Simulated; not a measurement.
# YMgSO4: what a guessed cell relaxes into, part 3 of 3

Where does this trial cell of YMgSO4 go when cell and atoms are let free?

DFT PBE, scalar-relativistic, plane waves, PAW. The steps go on from the part before.

## 5. Full relaxation

The end of the coarse run is made exact in the group found at a tolerance of 0.06 Å and reduced to its primitive cell.

input.yaml reads:

```yaml
crystal:
  lattice:
    - [5.1452625752, 0.0, 0.0]
    - [0.0, 5.1452625752, 0.0]
    - [0.0, 0.0, 9.7655601973]
  atoms:
    - { symbol: "Y", position: [0.0, 0.5, 0.0], spin: 0.56 }
    - { symbol: "Y", position: [0.5, 0.0, 0.5], spin: 0.56 }
    - { symbol: Mg, position: [0.5, 0.0, 0.0] }
    - { symbol: Mg, position: [0.0, 0.5, 0.5] }
    - { symbol: S, position: [0.0, 0.0, 0.25] }
    - { symbol: S, position: [0.0, 0.0, 0.75] }
    - { symbol: O, position: [0.2315129296, 0.0, 0.1580887205] }
    - { symbol: O, position: [0.7684870704, 0.0, 0.1580887205] }
    - { symbol: O, position: [0.2315129296, 0.0, 0.8419112795] }
    - { symbol: O, position: [0.7684870704, 0.0, 0.8419112795] }
    - { symbol: O, position: [0.0, 0.2315129296, 0.3419112795] }
    - { symbol: O, position: [0.0, 0.7684870704, 0.3419112795] }
    - { symbol: O, position: [0.0, 0.2315129296, 0.6580887205] }
    - { symbol: O, position: [0.0, 0.7684870704, 0.6580887205] }
basis:
  ecutwfc: 420
kpoints:
  mp_grid: { grid: [8, 8, 4] }
hamiltonian:
  xc: pbe
scf:
  occupations: { method: gaussian, width: 0.1 }
output:
  forces: true
  stress: true
  eigenvalues: true
  populations: true
magnetization:
  spin_polarized: true
relax:
  adjacent_minimum: "off"
  f_tol: 0.01
  max_steps: 80
  cell: { stress_tol: 0.05 }
```

On the command line:

```console
$ dft run input.yaml --threads 1 --pin off --max-ram 2560MiB --backend cpu --events-out ev --progress --plain --runs-dir out
```

The program printed:

```text
Warning: RAYON_NUM_THREADS=1 ignored (pool sized by the plan → 1); use --threads N
Engine: dft, aarch64-unknown-linux-gnu
Pseudopotentials: kind: paw
Pseudopotential: Y, paw, valence charge 11, recommended cutoff 420 eV (normal), Y.paw
Pseudopotential: Mg, paw, valence charge 10, recommended cutoff 420 eV (normal), Mg.paw
Pseudopotential: S, paw, valence charge 6, recommended cutoff 420 eV (normal), S.paw
Pseudopotential: O, paw, valence charge 6, recommended cutoff 420 eV (normal), O.paw
Functional definition: PBE
  parameter kappa = 0.804
  parameter beta = 0.06672455060314922
  exchange = pbe_x(kappa = kappa, mu = beta*pi^2/3)
  correlation = pbe_c(beta = beta)
Crystal: 14 atoms, lattice volume = 258.531 Å³
Basis set: ecut = 420 eV, 5033 PW (Γ), exchange–correlation on 72×72×144 points (8 copies of the dense FFT grid, shifted against one another)
Bands: 66, of which v1, the nominal top of the filled ones, is band 51 counted from 1 (50 counted from 0)
Symmetry: 16 space group operations
Space group: P42/mmc (ITA 131), of the structure as read, at distance tolerance 6.4e-5 Å
Magnetic group: BNS 131.435 (UNI 1095), of the structure as read, at distance tolerance 6.4e-5 Å
k-points: 45 of 256
Non-local potential: Y, projectors of the file, l = 0: 3, l = 1: 2, l = 2: 2, l = 3: 1
Non-local potential: Mg, projectors of the file, l = 0: 3, l = 1: 2, l = 2: 1
Non-local potential: S, projectors of the file, l = 0: 2, l = 1: 2, l = 2: 2
Non-local potential: O, projectors of the file, l = 0: 2, l = 1: 2, l = 2: 1
PAW form: soft (Blöchl's): semilocal exchange-correlation on the pseudo side does not see the compensation charge
PAW one-centre angular grid: Y, 590 points (default); XC on 64 Gauss nodes
PAW one-centre angular grid: Mg, 110 points (default); XC on 64 Gauss nodes
PAW one-centre angular grid: S, 110 points (default); XC on 64 Gauss nodes
PAW one-centre angular grid: O, 110 points (default); XC on 64 Gauss nodes
Initial density: superposition of atomic densities (chi_scale 0.1, normalization cell, long waves kept (reshape's long-wave potential 0.06 eV rms))
Starting moments: Σ|m| = 1.12 μB on 2 of 14 sites
Initial wavefunctions: pseudopotential atomic-orbital guess
Functional: x = pbe(κ = 0.804, μ = 0.2195149727645171), c = pbe(β = 0.06672455060314922)
SCF iter   1: F=—  HF=-17895.203609 eV  |F-HF|=—  |Δ(HF+E_count)|=         —  Δρ=4.31e-2 (↑4.31e-2 ↓4.10e-2)  dr2=4.14e1  dr2_m=2.74e-2  M=1.331 μB ∫|m|=1.337 μB  β_m=0.30  ethr=3.10e-3  ⟨swp⟩=7.1  Hψ=24934  notcnv=0  defer=1
Mixer restart at iter 1: flushing history
preconditioner: auto → Kerker (q_TF=auto, 2.337 Å⁻¹)  [metal: Δε(μ)=0.004 eV  Ē_g=6.915 eV  σ=0.100 eV  W_gap=0.02  n_scr=54 (ndim 8)  ℏωp=17.0 eV  f_vac=0.086  D(μ)=12.49/eV (n_scr^D=116)]
spin=Collinear: Kerker preconditioning applied to the charge; magnetization (m = ρ↑ − ρ↓) channel mixes plain (no charge-response kernel on spin).
SCF iter   2: F=—  HF=-17890.416698 eV  |F-HF|=—  |Δ(HF+E_count)|=    4.79e0  Δρ=3.16e-2 (↑3.16e-2 ↓2.95e-2)  dr2=2.44e1  dr2_m=2.33e-2  M=1.484 μB ∫|m|=1.490 μB  β_m=0.65  ethr=3.10e-3  ⟨swp⟩=2.7  Hψ=10541  notcnv=0  defer=334
SCF iter   3: F=—  HF=-17883.396772 eV  |F-HF|=—  |Δ(HF+E_count)|=    7.02e0  Δρ=8.46e-3 (↑8.46e-3 ↓7.68e-3)  dr2=1.74e0  dr2_m=7.84e-3  M=1.999 μB ∫|m|=2.010 μB  β_m=0.78  ethr=3.10e-3  ⟨swp⟩=4.1  Hψ=14952  notcnv=0  defer=357
SCF iter   4: F=—  HF=-17883.200850 eV  |F-HF|=—  |Δ(HF+E_count)|=   1.96e-1  Δρ=5.34e-3 (↑5.34e-3 ↓4.22e-3)  dr2=4.59e-1  dr2_m=7.43e-3  M=2.076 μB ∫|m|=2.088 μB  β_m=0.88  ethr=1.70e-3  ⟨swp⟩=3.1  Hψ=9610  notcnv=0  defer=443
SCF iter   5: F=—  HF=-17883.212907 eV  |F-HF|=—  |Δ(HF+E_count)|=   1.21e-2  Δρ=5.01e-3 (↑5.01e-3 ↓1.95e-3)  dr2=8.89e-2  dr2_m=1.27e-2  M=2.089 μB ∫|m|=2.104 μB  β_m=0.94  ethr=4.50e-4  ⟨swp⟩=2.2  Hψ=10719  notcnv=0  defer=440
SCF iter   6: F=—  HF=-17883.286291 eV  |F-HF|=—  |Δ(HF+E_count)|=         —  Δρ=4.92e-3 (↑4.92e-3 ↓9.09e-4)  dr2=9.97e-2  dr2_m=1.22e-2  M=2.125 μB ∫|m|=2.148 μB  β_m=0.94  ethr=8.72e-5  ⟨swp⟩=2.0  Hψ=11282  notcnv=0  defer=440
SCF iter   7: F=—  HF=-17883.315206 eV  |F-HF|=—  |Δ(HF+E_count)|=   2.89e-2  Δρ=3.45e-3 (↑3.45e-3 ↓8.85e-4)  dr2=6.59e-2  dr2_m=5.29e-3  M=2.082 μB ∫|m|=2.111 μB  β_m=0.37  ethr=8.72e-5  ⟨swp⟩=2.0  Hψ=10870  notcnv=0  defer=446
SCF iter   8: F=—  HF=-17883.319725 eV  |F-HF|=—  |Δ(HF+E_count)|=   4.52e-3  Δρ=1.48e-3 (↑1.48e-3 ↓8.93e-4)  dr2=1.57e-2  dr2_m=1.38e-3  M=1.961 μB ∫|m|=1.991 μB  β_m=0.84  ethr=6.46e-5  ⟨swp⟩=2.0  Hψ=10359  notcnv=0  defer=461
SCF iter   9: F=—  HF=-17883.320736 eV  |F-HF|=—  |Δ(HF+E_count)|=   1.01e-3  Δρ=9.30e-4 (↑9.30e-4 ↓4.04e-4)  dr2=2.68e-3  dr2_m=6.04e-4  M=1.822 μB ∫|m|=1.849 μB  β_m=0.92  ethr=1.54e-5  ⟨swp⟩=2.0  Hψ=10881  notcnv=0  defer=458
SCF iter  10: F=—  HF=-17883.321591 eV  |F-HF|=—  |Δ(HF+E_count)|=   8.55e-4  Δρ=3.86e-4 (↑3.86e-4 ↓1.10e-4)  dr2=7.17e-4  dr2_m=1.11e-4  M=1.827 μB ∫|m|=1.849 μB  β_m=0.96  ethr=2.63e-6  ⟨swp⟩=2.1  Hψ=10654  notcnv=0  defer=443
SCF iter  11: F=—  HF=-17883.322010 eV  |F-HF|=—  |Δ(HF+E_count)|=   4.19e-4  Δρ=1.61e-4 (↑1.61e-4 ↓5.66e-5)  dr2=1.29e-4  dr2_m=2.15e-5  M=1.794 μB ∫|m|=1.814 μB  β_m=0.98  ethr=7.03e-7  ⟨swp⟩=2.1  Hψ=10659  notcnv=0  defer=436
SCF iter  12: F=—  HF=-17883.322113 eV  |F-HF|=—  |Δ(HF+E_count)|=   1.03e-4  Δρ=5.86e-5 (↑5.86e-5 ↓3.65e-5)  dr2=1.97e-5  dr2_m=2.74e-6  M=1.770 μB ∫|m|=1.788 μB  β_m=0.99  ethr=1.27e-7  ⟨swp⟩=2.5  Hψ=10548  notcnv=0  defer=436
SCF iter  13: F=—  HF=-17883.321663 eV  |F-HF|=—  |Δ(HF+E_count)|=   4.51e-4  Δρ=5.66e-5 (↑5.66e-5 ↓8.27e-6)  dr2=1.15e-5  dr2_m=1.87e-6  M=1.768 μB ∫|m|=1.786 μB  β_m=0.99  ethr=1.93e-8  ⟨swp⟩=2.2  Hψ=10475  notcnv=0  defer=436
SCF iter  14: F=—  HF=-17883.321670 eV  |F-HF|=—  |Δ(HF+E_count)|=   7.56e-6  Δρ=1.76e-5 (↑1.76e-5 ↓5.49e-6)  dr2=1.41e-6  dr2_m=1.77e-7  M=1.764 μB ∫|m|=1.782 μB  β_m=1.00  ethr=1.12e-8  ⟨swp⟩=2.0  Hψ=10402  notcnv=0  defer=437
SCF iter  15: F=—  HF=-17883.321671 eV  |F-HF|=—  |Δ(HF+E_count)|=   1.03e-6  Δρ=4.80e-6 (↑4.80e-6 ↓3.11e-6)  dr2=1.63e-7  dr2_m=1.28e-8  M=1.763 μB ∫|m|=1.780 μB  β_m=1.00  ethr=1.38e-9  ⟨swp⟩=2.3  Hψ=10478  notcnv=0  defer=437
SCF iter  16: F=—  HF=-17883.321672 eV  |F-HF|=—  |Δ(HF+E_count)|=   1.33e-7  Δρ=1.71e-6 (↑1.71e-6 ↓1.53e-6)  dr2=2.42e-8  dr2_m=3.75e-9  M=1.763 μB ∫|m|=1.780 μB  β_m=1.00  ethr=1.59e-10  ⟨swp⟩=2.0  Hψ=9956  notcnv=0  defer=437
SCF iter  17: F=—  HF=-17883.321672 eV  |F-HF|=—  |Δ(HF+E_count)|=   6.02e-8  Δρ=1.11e-6 (↑1.11e-6 ↓6.06e-7)  dr2=6.58e-9  dr2_m=1.07e-9  M=1.763 μB ∫|m|=1.781 μB  β_m=1.00  ethr=2.37e-11  ⟨swp⟩=15.6  Hψ=32531  notcnv=0
SCF iter  18: F=-17883.321672 eV  HF=-17883.321672 eV  |F-HF|=2.04e-10  |Δ(HF+E_count)|=   1.40e-8  Δρ=3.25e-7 (↑3.25e-7 ↓2.28e-7)  dr2=7.10e-10  dr2_m=5.38e-11  M=1.763 μB ∫|m|=1.781 μB  ethr=6.45e-12  ⟨swp⟩=4.0  Hψ=17787  notcnv=0
SCF 1 converged in 18 iterations: F = -17883.321672 eV  dr2 = 7.10e-10
relax step   1: F+E_penalty+E_count = -17883.32167168 eV  Δ(F+E_penalty+E_count) = +0.000e0 eV  max|allowed force component| = 2.388e-2 eV/Å  Δτ_max = 0.0000 Å  P = -0.019 GPa  Ω = 258.531 Å³  (18 SCF iters, dr2 threshold 1.00e-7 eV, accepted)
[... 17 lines left out ...]
relax step   2: F+E_penalty+E_count = -17883.32193944 eV  Δ(F+E_penalty+E_count) = -2.678e-4 eV  max|allowed force component| = 1.635e-2 eV/Å  Δτ_max = 0.0008 Å  P = +0.000 GPa  Ω = 258.496 Å³  energy of the carried Pulay correction = +7.956e-5 eV  (8 SCF iters, dr2 threshold 3.56e-8 eV, accepted)
[... 15 lines left out ...]
relax step   3: F+E_penalty+E_count = -17883.32143023 eV  Δ(F+E_penalty+E_count) = +5.092e-4 eV  max|allowed force component| = 5.722e-3 eV/Å  Δτ_max = 0.0016 Å  P = -0.020 GPa  Ω = 258.782 Å³  energy of the carried Pulay correction = -5.682e-4 eV  (9 SCF iters, dr2 threshold 1.67e-8 eV, accepted)
[... 10 lines left out ...]
relax step   4: F+E_penalty+E_count = -17883.32198001 eV  Δ(F+E_penalty+E_count) = -5.498e-4 eV  max|allowed force component| = 5.760e-3 eV/Å  Δτ_max = 0.0000 Å  P = -0.016 GPa  Ω = 258.782 Å³  stress off target by 2.74e-2 GPa  SCF on the basis re-selected at this cell (its energy is not comparable with the rows above)  (5 SCF iters)
basis re-selected at this cell: Δ(F+E_penalty+E_count) = -5.498e-4 eV, ΔP = +0.004 GPa vs the last step (what re-selecting the basis moved, of the pressure what is left beyond the Pulay correction that the steps carried, after the strain that the cell walked since its last selection, with what the two solves' SCF thresholds leave and, on support functions, any second-order correction that the steps lacked; it is no measure of the basis error at this ecutwfc). This SCF's stress stands 2.74e-2 GPa from its target on what of the cell is left free (relax.cell.stress_tol is 5.00e-2 GPa) and its largest allowed force component is 5.76e-3 eV/Å (relax.f_tol is 1.00e-2 eV/Å): within both
an SCF from antiferromagnetic starting moments (-0.56, 0.56, 0.00, 0.00, 0.00, 0.00, 0.00, 0.00, 0.00, 0.00, 0.00, 0.00, 0.00, 0.00 Bohr magnetons, atom by atom) was not made, so that it is not known whether that order lies lower: the deck asks for what bars it, or types moments that do (magnetization.spin_polarized, in the input reference, names some of the keys), or the run goes by scf.lower_state_search: light, the default, which as a rule tries one only behind a close that has lost an order of both signs, or on which an open d or half-filled 4f shell of a PAW file has lost a moment that was set nearer to Hund's than to what is left; or, under a Hubbard U, one that names an f shell that the input leaves bare beside given moments, or a larger moment for a shell of low spin that is given one. standard, with a start from the atoms, tries one behind each close (in a relaxation, ahead of its steps or at their end). To set out from that order, type those moments (crystal.atoms[].spin; where shells were raised to Hund's moment, beside crystal.symmetry.detect: false) under scf.lower_state_search: light. The bands of the close that named these starting moments, or of the one ahead of a search that led to it (under cold or Methfessel-Paxton smearing those of the Gaussian ahead of it) read a cost of +0.86 meV for the turn to them, carried on from a small turn (+0.86 by the pairs of d shells alone)
SCF converged after 5 iterations
Magnetization: 1.7599 μB (51.8799 up, 50.1201 down)
Absolute magnetization: 1.7793 μB (∫|ρ↑−ρ↓|, with the PAW one-centre terms)
Spin contamination: 0.0372 ħ² per cell (⟨S²⟩ above its minimum at these occupations)
Per-site moments (μB) at R_I (Å): [(0.5050514151880294, 1.3321200060163043), (0.5050514151880298, 1.3321200060163043), (0.001622532615058882, 0.8559937489589452), (0.0016225326150590233, 0.8559937489589455), (0.0003980324965087682, 0.6150653713153807), (0.00039803249650874177, 0.6150653713153809), (0.005128284045997667, 0.615065371315381), (0.005128284045997686, 0.6150653713153812), (0.00512828404599771, 0.6150653713153811), (0.005128284045997667, 0.6150653713153813), (0.0051282840459977354, 0.6150653713153807), (0.005128284045997609, 0.6150653713153809), (0.005128284045997635, 0.6150653713153809), (0.005128284045997675, 0.6150653713153811)]
Free energy (F): -17883.321980 eV
Harris-Foulkes:  -17883.321980 eV  (|F-HF|=8.00e-11)
Internal energy: -17883.288905 eV  (E = F + TS)
E sigma→0 (E₀):  -17883.305442 eV
Entropy (-TS):   -0.033075 eV (-2.363 meV/atom)
Fermi energy:    7.075579 eV
--- Per-component energies (eV) ---
  E_band       = -1397.796233
  E_kinetic    = 2408.838247
  E_local      = -10209.863633  (includes V_loc(G=0)·N_el)
  E_nonlocal   = 727.771499
  E_hartree    = 3770.647102
  E_xc         = -1187.921868
  E_vxc        = -1399.957414  (∫ρ·V_xc dr)
  E_paw        = -8705.939640  (= ΣΔE_a)
  E_vpaw       = -465.898479  (= ΣTr[D̂ρ^β])
  E_aug_tail   = 0.019631  (compensation charges beyond the density's cutoff)
  E_ewald      = -4686.840243
  E_smearing   = -0.033075  (= −TS)
  E_closure    = 0.000000  (closes the sum)
  Σ components = -17883.321980   (vs F -17883.321980, Δ=0.00e0)
--- Forces (eV/Å), atoms counted from 1 ---
  atom   1  Y     -0.00000000     0.00000000     0.00000000
  atom   2  Y     -0.00000000    -0.00000000    -0.00000000
  atom   3  Mg    -0.00000000    -0.00000000    -0.00000000
  atom   4  Mg    -0.00000000     0.00000000     0.00000000
  atom   5  S     -0.00000000     0.00000000     0.00000000
  atom   6  S      0.00000000     0.00000000    -0.00000000
  atom   7  O      0.00576043    -0.00000000     0.00155455
  atom   8  O     -0.00576043     0.00000000     0.00155455
  atom   9  O      0.00576043    -0.00000000    -0.00155455
  atom  10  O     -0.00576043     0.00000000    -0.00155455
  atom  11  O      0.00000000     0.00576043    -0.00155455
  atom  12  O     -0.00000000    -0.00576043    -0.00155455
  atom  13  O      0.00000000     0.00576043     0.00155455
  atom  14  O     -0.00000000    -0.00576043     0.00155455
  max |Σ_I F_I| component: 8.67e-18 eV/Å
--- Stress (GPa, compression-positive) ---
       -0.010051       0.000000      -0.000000
        0.000000      -0.010051      -0.000000
       -0.000000      -0.000000      -0.027357
  P = ⅓ Tr σ = -0.0158 GPa (-0.158 kbar)
--- Band table (eV; the first three rows and the last of 90) ---
  k-point 0 ↑: bands = ["-70.5250", "-70.5250", "-37.9976", "-37.9976", "-37.2955", "-37.2955", "-37.2803", "-37.2803", "-37.2743", "-37.2743", "-20.5373", "-20.5151", "-18.1247", "-18.1247", "-18.0153", "-17.9941", "-17.7931", "-17.7931", "-16.6143", "-16.5084", "-16.1605", "-16.1605", "-16.1320", "-16.1320", "-7.1495", "-6.6908", "-4.4739", "-4.1770", "-3.9861", "-3.9861", "-3.7077", "-3.7077", "-1.3495", "-1.2711", "-0.6098", "-0.3626", "-0.2677", "-0.2677", "-0.2165", "-0.2100", "-0.1473", "-0.1473", "1.5843", "1.8551", "1.9675", "1.9675", "2.2592", "2.2592", "4.6511", "5.6731", "6.7438", "6.7612", "7.3808", "7.6366", "7.7566", "7.8236", "7.8236", "7.9091", "7.9890", "7.9890", "8.1601", "9.2766", "9.2766", "9.5759", "10.2558", "10.8545"]
[... 3 lines left out ...]
--- Relaxed structure (3 steps of the walk, 3 accepted, 1 SCFs on fresh bases) ---
  F+E_penalty+E_count = -17883.32198001 eV   max|allowed force component| = 5.760e-3 eV/Å   (the final SCF, on the basis selected at the relaxed cell)
  cell:  # Å, volume = 258.7818 Å³
    - [5.14177789882186, -1.9444075216511453e-35, 0.0]
    - [-1.9444075216511453e-35, 5.14177789882186, 0.0]
    - [0.0, 0.0, 9.788297506176566]
  atoms:
    - { symbol: Y, position: [-1.881415457143055e-22, 0.49999999999999994, -1.5860434169829758e-21] }
    - { symbol: Y, position: [0.49999999999999994, 1.5051323657157354e-21, 0.5] }
    - { symbol: Mg, position: [0.49999999999999994, 1.5051323657157143e-21, -1.5860434169829758e-21] }
    - { symbol: Mg, position: [-1.881415457145301e-22, 0.49999999999999994, 0.5] }
    - { symbol: S, position: [-1.8814154571446925e-22, 1.5051323657157166e-21, 0.25] }
    - { symbol: S, position: [-1.881415457144599e-22, 1.5051323657157072e-21, 0.75] }
    - { symbol: O, position: [0.23158877011575468, 1.5051323657157166e-21, 0.15831889671537866] }
    - { symbol: O, position: [0.7684112298842453, 1.5051323657157164e-21, 0.15831889671537866] }
    - { symbol: O, position: [0.23158877011575468, 1.5051323657157119e-21, 0.8416811032846213] }
    - { symbol: O, position: [0.7684112298842453, 1.5051323657157211e-21, 0.8416811032846213] }
    - { symbol: O, position: [-1.88141545714488e-22, 0.23158877011575468, 0.34168110328462126] }
    - { symbol: O, position: [-1.8814154571448797e-22, 0.7684112298842453, 0.34168110328462126] }
    - { symbol: O, position: [-1.88141545714488e-22, 0.23158877011575468, 0.6583188967153787] }
    - { symbol: O, position: [-1.8814154571448797e-22, 0.7684112298842453, 0.6583188967153787] }
--- Löwdin populations: 14 sites ---
  site symbol       q [e]    m [muB]
     0      Y     10.6214     0.8613
     1      Y     10.6214     0.8613
     2     Mg      8.6774    -0.0097
     3     Mg      8.6774    -0.0097
     4      S      3.5380     0.0034
     5      S      3.5380     0.0034
     6      O      6.8404     0.0055
     7      O      6.8404     0.0055
     8      O      6.8404     0.0055
     9      O      6.8404     0.0055
    10      O      6.8404     0.0055
    11      O      6.8404     0.0055
    12      O      6.8404     0.0055
    13      O      6.8404     0.0055
  spilling = 0.015717 (of n_electrons = 102.000000)
```

Run time: 9.6 min. Hardware: 1 thread of Arm Neoverse V1, shared host; peak memory 1.2 GiB.

Step by step:

```csv
step,energy from step 1 (eV/cell),largest force component (eV/Å),pressure (GPa),volume (Å³)
1,0.0000,0.0239,-0.02,258.53
2,-0.0003,0.0163,0.00,258.50
3,0.0002,0.0057,-0.02,258.78
4,-0.0003,0.0058,-0.02,258.78
```

Step 1 is the start. Step 4 repeats the geometry before it on a plane-wave basis chosen anew for that cell, so its energy need not be comparable with the rows above.

|  | before | after | change |
| --- | --- | --- | --- |
| a (Å) | 5.145 | 5.142 | -0.1 % |
| b (Å) | 5.145 | 5.142 | -0.1 % |
| c (Å) | 9.766 | 9.788 | +0.2 % |
| volume (Å³/atom) | 18.47 | 18.48 | +0.1 % |
| shortest distance (Å) | 1.491 | 1.491 | 0.0 % |
| space group (0.01 Å) | P4_2/mmc | P4_2/mmc | same |

The run keeps the 16 symmetry operations of the start, so it could not have lowered the symmetry.

Site by site:

| atom | moment in the atom's sphere (μB) | Löwdin electrons |
| --- | --- | --- |
| Y1 | 0.51 | 10.62 |
| Y2 | 0.51 | 10.62 |
| Mg3 | 0.00 | 8.68 |
| Mg4 | 0.00 | 8.68 |
| S5 | 0.00 | 3.54 |
| S6 | 0.00 | 3.54 |
| O7 | 0.01 | 6.84 |
| O8 | 0.01 | 6.84 |
| O9 | 0.01 | 6.84 |
| O10 | 0.01 | 6.84 |
| O11 | 0.01 | 6.84 |
| O12 | 0.01 | 6.84 |
| O13 | 0.01 | 6.84 |
| O14 | 0.01 | 6.84 |

The Löwdin counts miss 1.60 of the 102 electrons, which the atomic orbitals do not span, so they are no charges.

## 6. What came out

What follows sums up all 3 parts. Changes of volume or cell count from the first structure of part 1.

| quantity | value |
| --- | --- |
| symmetry at the end (tolerance 0.05 Å) | space group P4_2/mmc (No. 131) |
| conventional cell | a = 5.142 Å, b = 5.142 Å, c = 9.788 Å, α = 90.00°, β = 90.00°, γ = 90.00° |
| volume | 18.48 Å³/atom |
| energy over the elements (uncorrected; H, N, O, F and Cl as molecules) | -1.04 eV/atom |
| gap on the mesh | none (metal) |
| total moment | 1.76 μB/cell |

In words: The space group P4_2/mmc (No. 131) is kept, and the volume per atom grows by 5.8 % from the first guess. A negative formation energy is needed for stability but isn't enough; other structures and compounds were not set against it here. No finished test with a distortion of lower symmetry is shown, so the end may be a saddle point. Other magnetic orders were not searched.
